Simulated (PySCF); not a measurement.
**C2H7GeSi− (SMILES C=[CH][GeH2][SiH2-]): levels of theory compared**

Aim: a comparison of 6 runs (HF/STO-3G, HF/3-21G, PBE/STO-3G, B3LYP/6-31G*, PBE0/def2-SVP) of C2H7GeSi−. 

The calculation is run with PySCF 2.14.0.

## 1. The system as given

C2H7GeSi− has 11 atoms, charge -1, and is taken as a singlet. SMILES: `C=[CH][GeH2][SiH2-]`. The shape comes from GFN2-xTB, which is rough for such elements, and wasn't checked as a minimum. This is one conformer, not always the lowest.

Bond lengths: C1–C2 1.324 Å, C2–Ge3 2.003 Å, Ge3–Si4 2.336 Å, C1–H5 1.082 Å, C1–H6 1.089 Å, C2–H7 1.091 Å, Ge3–H8 1.578 Å, Ge3–H9 1.585 Å, Si4–H10 1.506 Å, Si4–H11 1.504 Å. Some angles: C1–C2–Ge3 126.0°, C2–Ge3–Si4 144.2°, C1–C2–H7 117.2°, Ge3–C2–H7 115.9°, C2–C1–H5 120.8°, C2–C1–H6 124.1°, C2–Ge3–H8 98.2°, C2–Ge3–H9 97.0°, Si4–Ge3–H8 106.0°, Si4–Ge3–H9 107.0°.

## 2. Energy and forces at HF/STO-3G (run 1)

Contents of mol.xyz:

```xyz
11
C2H7GeSi
C     -1.517870     1.590240     0.256480
C     -0.319850     1.157900     0.616500
Ge     0.385040    -0.699510     0.363110
Si     1.520220    -2.110610    -1.111640
H     -2.283560     0.896440    -0.064680
H     -1.821110     2.636110     0.277080
H      0.414250     1.909230     0.911080
H     -0.901410    -1.491850     0.819550
H      1.100150    -0.827690     1.771290
H      2.683490    -1.224560    -1.470190
H      0.740660    -1.835700    -2.368570
```

Contents of calc.py:

```python
# C=[CH][GeH2][SiH2-]
import pyscf.grad
from pyscf import gto, scf

molecule = gto.Mole()
molecule.atom = 'mol.xyz'
molecule.charge = -1
molecule.basis = 'sto-3g'
molecule.max_memory = 1860
molecule.verbose = 4
molecule.build()

myscf = scf.RHF(molecule)
myscf.conv_tol = 1e-10
myscf.kernel()
if not myscf.converged:
    myscf = myscf.newton().run(myscf.mo_coeff, myscf.mo_occ)

energy = myscf.e_tot
print('Final energy', energy)
grad = myscf.Gradients().kernel()
myscf.analyze()
```

Started as:

```
$ OMP_NUM_THREADS=1 python calc.py
```

Standard output:

```text
PySCF version 2.14.0

[... 83 lines left out ...]
Two-electron Coulomb Energy =         1407.841274098194845
[... 10 lines left out ...]
MO #8   energy= -10.8057673928861  occ= 2
[... 8 lines left out ...]
MO #17  energy= -0.80117025665019  occ= 2
[... 8 lines left out ...]
MO #26  energy= -0.353298042033236 occ= 2
[... 8 lines left out ...]
MO #35  energy= 0.583899690605935  occ= 0
[... 8 lines left out ...]
MO #44  energy= 1.1975414227641    occ= 0
[... 59 lines left out ...]
WARN: System has nonzero charge -1; the dipole moment is origin-dependent.
Location of origin: [0. 0. 0.]

Dipole moment(X, Y, Z, Debye): -3.60269,  5.77937,  1.93253
```

It took 8.4 s on 1 thread of Intel Xeon at 2.50GHz (Skylake/Cascade Lake), shared host; peak memory 0.12 GiB.

## 3. Energy and forces at HF/3-21G (run 2)

Contents of run.py:

```python
# C=[CH][GeH2][SiH2-]
from pyscf import gto, scf

mol = gto.M(
    atom='''
C       -1.517870       1.590240       0.256480
C       -0.319850       1.157900       0.616500
Ge       0.385040      -0.699510       0.363110
Si       1.520220      -2.110610      -1.111640
H       -2.283560       0.896440      -0.064680
H       -1.821110       2.636110       0.277080
H        0.414250       1.909230       0.911080
H       -0.901410      -1.491850       0.819550
H        1.100150      -0.827690       1.771290
H        2.683490      -1.224560      -1.470190
H        0.740660      -1.835700      -2.368570
''',
    max_memory=1860,
    charge=-1,
    basis='3-21g',
    verbose=4,
    spin=0,
)

mf = scf.RHF(mol)
mf.conv_tol = 1e-10
mf.kernel()
if not mf.converged:
    mf = mf.newton().run(mf.mo_coeff, mf.mo_occ)

e_tot = mf.e_tot
print(f'total energy: {e_tot:.8f} hartree')
grad = mf.nuc_grad_method().kernel()
mf.analyze()
```

Started as:

```
$ OMP_NUM_THREADS=1 python run.py
```

Standard output:

```text
PySCF version 2.14.0

[... 90 lines left out ...]
MO #2   energy= -68.0527647139459  occ= 2
[... 12 lines left out ...]
MO #15  energy= -3.95833766896703  occ= 2
[... 12 lines left out ...]
MO #28  energy= -0.275741054836069 occ= 2
[... 12 lines left out ...]
MO #41  energy= 0.459883516581937  occ= 0
[... 12 lines left out ...]
MO #54  energy= 1.14062875714194   occ= 0
[... 12 lines left out ...]
MO #67  energy= 2.14605836632856   occ= 0
[... 82 lines left out ...]
WARN: System has nonzero charge -1; the dipole moment is origin-dependent.
Location of origin: [0. 0. 0.]

Dipole moment(X, Y, Z, Debye): -4.34006,  7.72289,  1.54143
```

Run time: 6.6 s. Hardware: 1 thread of Intel Xeon at 2.50GHz (Skylake/Cascade Lake), shared host; peak memory 0.14 GiB.

## 4. Energy and forces at PBE/STO-3G (run 3)

Contents of calc.py:

```python
from pyscf import gto, dft

molecule = gto.M(
    atom='''
C     -2.868359     3.005118     0.484677
C     -0.604429     2.188114     1.165016
Ge     0.727620    -1.321882     0.686178
Si     2.872799    -3.988475    -2.100695
H     -4.315303     1.694026    -0.122227
H     -3.441399     4.981526     0.523605
H      0.782819     3.607922     1.721692
H     -1.703418    -2.819188     1.548725
H      2.078982    -1.564107     3.347253
H      5.071061    -2.314083    -2.778256
H      1.399645    -3.468970    -4.475949
''',
    verbose=4,
    max_memory=1860,
    spin=0,
    charge=-1,
    unit='bohr',
    basis='sto-3g',
)

mf = dft.RKS(molecule, xc='pbe')
mf.conv_tol = 1e-10
mf.grids.level = 5
mf.kernel()
if not mf.converged:
    mf = mf.newton().run(mf.mo_coeff, mf.mo_occ)

energy = mf.e_tot
print('E(%s) = %.9f' % ('PBE', energy))
grad = mf.nuc_grad_method().kernel()
mf.analyze()
```

Started as:

```
$ OMP_NUM_THREADS=1 python calc.py
```

Standard output:

```text
PySCF version 2.14.0

[... 105 lines left out ...]
Two-electron Coulomb Energy =         1402.895964097075648
[... 10 lines left out ...]
MO #8   energy= -9.47298457139199  occ= 2
[... 8 lines left out ...]
MO #17  energy= -0.454939600028778 occ= 2
[... 8 lines left out ...]
MO #26  energy= 0.0356978480863839 occ= 2
[... 8 lines left out ...]
MO #35  energy= 0.374110893424558  occ= 0
[... 8 lines left out ...]
MO #44  energy= 0.853593611980684  occ= 0
[... 59 lines left out ...]
WARN: System has nonzero charge -1; the dipole moment is origin-dependent.
Location of origin: [0. 0. 0.]

Dipole moment(X, Y, Z, Debye): -3.30514,  4.94792,  1.93877
```

Wall time 34 s (1 thread of Intel Xeon at 2.50GHz (Skylake/Cascade Lake), shared host); peak memory 0.48 GiB.

Runs 4 to 5 aren't shown in full; the table further down has their settings and results.

## 5. Energy and gradient at PBE0/def2-SVP (run 6)

Contents of input.py:

```python
from pyscf import gto, dft

system = gto.M(
    atom='''
C     -1.517870     1.590240     0.256480
C     -0.319850     1.157900     0.616500
Ge     0.385040    -0.699510     0.363110
Si     1.520220    -2.110610    -1.111640
H     -2.283560     0.896440    -0.064680
H     -1.821110     2.636110     0.277080
H      0.414250     1.909230     0.911080
H     -0.901410    -1.491850     0.819550
H      1.100150    -0.827690     1.771290
H      2.683490    -1.224560    -1.470190
H      0.740660    -1.835700    -2.368570
''',
    basis='def2-svp',
    spin=0,
    verbose=4,
    max_memory=1860,
    charge=-1,
)

mf = dft.RKS(system)
mf.xc = 'pbe0'
mf.conv_tol = 1e-10
mf.grids.level = 5
mf.kernel()
if not mf.converged:
    mf = mf.newton().run(mf.mo_coeff, mf.mo_occ)

e_final = mf.e_tot
print('E = %.10f Eh' % e_final)
grad = mf.nuc_grad_method().kernel()
mf.analyze()
```

Started as:

```
$ OMP_NUM_THREADS=1 python input.py
```

Standard output:

```text
PySCF version 2.14.0

[... 108 lines left out ...]
MO #8   energy= -10.0855436401728  occ= 2
[... 20 lines left out ...]
MO #29  energy= -0.158268524778013 occ= 2
[... 20 lines left out ...]
MO #50  energy= 0.526572576551119  occ= 0
[... 20 lines left out ...]
MO #71  energy= 0.92957217434963   occ= 0
[... 20 lines left out ...]
MO #92  energy= 1.96927333746672   occ= 0
[... 20 lines left out ...]
MO #113 energy= 3.38400646082134   occ= 0
[... 128 lines left out ...]
WARN: System has nonzero charge -1; the dipole moment is origin-dependent.
Location of origin: [0. 0. 0.]

Dipole moment(X, Y, Z, Debye): -4.11006,  6.94603,  1.66732
```

It took 93 s on 1 thread of Intel Xeon at 2.50GHz (Skylake/Cascade Lake), shared host; peak memory 1.2 GiB.

## 6. Overview of the runs

```
run                               level  integration grid  Cartesian functions   energy (Eh)  HOMO energy (eV)  LUMO energy (eV)  HOMO–LUMO gap (eV)  wall time
  1                           HF/STO-3G                 –                   no  -2416.023260              1.64             12.99               11.35      8.4 s
  2                            HF/3-21G                 –                   no  -2432.052768             -2.43              7.41                9.84      6.6 s
  3                          PBE/STO-3G                 5                   no  -2417.836866              5.37              7.39                2.02       34 s
  4  B3LYP/6-31G* (spherical functions)                 5                   no  -2446.648373             -0.25              3.87                4.12    1.9 min
  5  B3LYP/6-31G* (Cartesian functions)                 5                  yes  -2446.656825             -0.25              3.86                4.12       93 s
  6                       PBE0/def2-SVP                 5                   no  -2445.991454             -0.52              3.81                4.33       93 s
```

## 7. What came out

```
                                                    quantity           value
                                         run 6: total energy  -2445.99145 Eh
                                          run 6: HOMO energy        -0.52 eV
                                          run 6: LUMO energy         3.81 eV
run 6: HOMO–LUMO gap (to an unbound level, set by the basis)         4.33 eV
                             run 6: largest force on an atom      1.810 eV/Å
```

In words: The HOMO–LUMO gap runs from 2.02 eV (PBE/STO-3G) to 11.35 eV (HF/STO-3G). Exact exchange widens orbital gaps. The empty levels of an anion lie above zero and hang on the basis. Totals of different functionals can't be ranked against each other. In runs 1, 3 the HOMO lies above zero, so the outermost electron may be held by the basis alone. In runs 1, 3 the basis is minimal, so the values are rough. All runs together took 5.8 min, the longest 1.9 min.
